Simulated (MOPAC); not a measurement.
**C2HF2Ge (SMILES C#[C][Ge]([F])[F]): PM6-D3**

What is the vertical ionisation energy of C2HF2Ge at PM6-D3? 

Program for the calculation: MOPAC 23.2.5.

7 further runs of the same task are left out: 7 set aside as unsound or not needed.

**1. The system as given**

C2HF2Ge: 6 atoms, total charge 0, spin state doublet. SMILES: `C#[C][Ge]([F])[F]`. Geometry: optimised at PM6-D3.

Bond lengths: C1–C2 1.205 Å, C2–Ge3 1.817 Å, Ge3–F4 1.724 Å, Ge3–F5 1.724 Å, C1–H6 1.038 Å. Angles: C1–C2–Ge3 177.8°, C2–Ge3–F4 111.5°, C2–Ge3–F5 111.4°, F4–Ge3–F5 106.3°, C2–C1–H6 179.3°.

**2. Vibrational wavenumbers at PM6-D3**

File input.mop:

```
THERMO(298,398,100) UHF DOUBLET FORCE PM6-D3 THREADS=1 AUX(PRECISION=6)
C2HF2Ge

C -0.195354 1 0.508238 1 1.664461 1
C -0.198030 1 0.229415 1 0.492480 1
Ge -0.262931 1 -0.154842 1 -1.282468 1
F -0.298824 1 -1.856546 1 -1.558882 1
F 1.129194 1 0.440462 1 -2.107764 1
H -0.182879 1 0.742359 1 2.675279 1
```

On the command line:

```
$ mopac input.mop
```

input.out:

```text
MOPAC v23.2.5
PM6-D3 CALCULATION RESULTS
[...]
           Empirical Formula: C2 H Ge F2  =     6 atoms
      MOLECULAR POINT GROUP   :   Cs
[...]
 DIPOLE           X         Y         Z       TOTAL
 POINT-CHG.    -2.314     3.657    -0.009     4.328
 HYBRID        -0.590    -1.112     0.002     1.259
 SUM           -2.904     2.545    -0.006     3.862
          GRADIENT NORM =   0.03331
[...]
          ZERO POINT ENERGY      14.126 KCAL/MOL
[...]
 FREQUENCY           111.27         C 1 -- C 2         +51.5% (190.3%)      0.0%
[...]
 FREQUENCY           141.83         C 1 -- C 2         +29.6% (167.9%)      0.0%
[...]
 FREQUENCY           860.96         C 1 -- H 6         +94.0% ( 97.7%)      0.0%
[...]
 FREQUENCY           862.99         C 1 -- H 6         +93.8% ( 97.6%)      0.0%
[...]
 FREQUENCY          2308.85         C 1 -- C 2         +60.4% ( 94.1%)    100.0%
[...]
 FREQUENCY          2865.15         C 1 -- H 6         +85.7% ( 97.0%)    100.0%
[...]
   TEMP. (K)   PARTITION FUNCTION   H.O.F.    ENTHALPY  HEAT CAPACITY ENTROPY
                                   KCAL/MOL   CAL/MOLE    CAL/K/MOL  CAL/K/MOL
 298.00  VIB.     0.1569D+02                  2056.8740    12.9651    12.3734
         ROT.     0.1526D+06                   888.2803     2.9808    26.6998
         INT.     0.2395D+07                  2945.1543    15.9459    39.0732
         TRA.     0.1527D+28                  1480.4672     4.9680    40.6239
         TOT.                      -61.040    4425.6215    20.9139    79.6971
 298.00  VIB.     0.1569D+02                  2056.8740    12.9651    12.3734
         ROT.     0.1526D+06                   888.2803     2.9808    26.6998
[...]
           FORCE CONSTANT IN CARTESIAN COORDINATES (Millidynes/A)
    ATOM   CHEMICAL       X               Y               Z
   NUMBER   SYMBOL  FORCE CONSTANT  FORCE CONSTANT  FORCE CONSTANT
      1       C       23.133619        1.096133        1.099065
      2       C       22.482813        0.729378        0.793223
      3      Ge        4.803549        2.373605        4.876640
      4       F        0.739526        0.864791        2.448259
      5       F        0.739652        0.853941        2.458983
      6       H        4.354265        0.350837        0.351713
[...]
 * JOB ENDED NORMALLY *
[...]
```

It took 0.12 s on 1 thread of Intel Xeon Platinum 8375C at 2.90GHz (Ice Lake), shared host.

**3. The singlet cation: the energy at PM6-D3**

File input.mop:

```
DISP 1SCF CHARGE=1 PM6-D3 THREADS=1 AUX(PRECISION=6)


C     -0.195354 1     0.508238 1     1.664461 1
C     -0.198030 1     0.229415 1     0.492480 1
Ge    -0.262931 1    -0.154842 1    -1.282468 1
F     -0.298824 1    -1.856546 1    -1.558882 1
F      1.129194 1     0.440462 1    -2.107764 1
H     -0.182879 1     0.742359 1     2.675279 1
```

On the command line:

```
$ mopac input.mop
```

input.out:

```text
MOPAC v23.2.5
PM6-D3 CALCULATION RESULTS
[...]
           Empirical Formula: C2 H Ge F2  =     6 atoms
      MOLECULAR POINT GROUP   :   Cs
[...]
     SCF FIELD WAS ACHIEVED
[...]
     *    WARNING - An energy term is incorrect or missing!
     *    FINAL HEAT OF FORMATION     =    127.77970 KCAL/MOL
     *    SUM OF CONTRIBUTIONS TO HoF =    115.77970 KCAL/MOL
     *                     DIFFERENCE =     12.00000 KCAL/MOL
          TOTAL ENERGY            =      -1272.18896 EV
          ELECTRONIC ENERGY       =      -2762.33302 EV
          CORE-CORE REPULSION     =       1490.14406 EV
          COSMO AREA              =        118.90 SQUARE ANGSTROMS
          COSMO VOLUME            =        105.26 CUBIC ANGSTROMS
          IONIZATION POTENTIAL    =         17.150182 EV
          HOMO LUMO ENERGIES (EV) =        -17.150 -7.923
          NO. OF FILLED LEVELS    =         13
          MOLECULAR WEIGHT        =        135.6167         POINT GROUP:  Cs
[...]
                             CARTESIAN COORDINATES
   1    C       -0.195354000     0.508238000     1.664461000
   2    C       -0.198030000     0.229415000     0.492480000
   3   Ge       -0.262931000    -0.154842000    -1.282468000
   4    F       -0.298824000    -1.856546000    -1.558882000
   5    F        1.129194000     0.440462000    -2.107764000
   6    H       -0.182879000     0.742359000     2.675279000
           Empirical Formula: C2 H Ge F2  =     6 atoms
      MOLECULAR POINT GROUP   :   Cs
[...]
              NET ATOMIC CHARGES AND DIPOLE CONTRIBUTIONS
  ATOM NO.   TYPE          CHARGE      No. of ELECS.   s-Pop       p-Pop
    1          C           0.243614        3.7564     1.17352     2.58286
    2          C          -0.581879        4.5819     1.17004     3.41184
    3         Ge           1.863989        2.1360     1.03779     1.09822
    4          F          -0.370928        7.3709     1.96557     5.40536
    5          F          -0.370976        7.3710     1.96557     5.40541
    6          H           0.216180        0.7838     0.78382
 DIPOLE           X         Y         Z       TOTAL
 POINT-CHG.    -3.408     2.872     3.151     5.458
 HYBRID        -0.423     0.143    -0.500     0.670
 SUM           -3.830     3.015     2.652     5.549
[...]
 * JOB ENDED NORMALLY *
[...]
```

It took 0.04 s on 1 thread of Intel Xeon Platinum 8375C at 2.90GHz (Ice Lake), shared host.

**4. Summary of results**

Level: PM6-D3.

| quantity | value |
| --- | --- |
| run 2, PM6-D3: heat of formation | -61.0 kcal/mol |
| run 2, PM6-D3: lowest harmonic wavenumber | 111 cm⁻¹ |
| run 2, PM6-D3: highest harmonic wavenumber | 2865 cm⁻¹ |
| run 2, PM6-D3: zero-point energy | 59.1 kJ/mol |
| singlet cation: total energy | -46.75208 Eh |
| singlet cation: HOMO energy | -17.15 eV |
| singlet cation: LUMO energy | -7.92 eV |
| singlet cation: HOMO–LUMO gap | 9.23 eV |
| singlet cation: dispersion energy | -2.70 kJ/mol |
| singlet cation: heat of formation | 127.8 kcal/mol |
| vertical ionisation energy (to the singlet cation) | 8.188 eV |

In words: The vertical ionisation energy comes to 8.19 eV (189 kcal/mol). Only the singlet of the ionised species was computed; a triplet could lie lower. All 12 modes (run 2, PM6-D3) are real, so the shape is a minimum at this level.
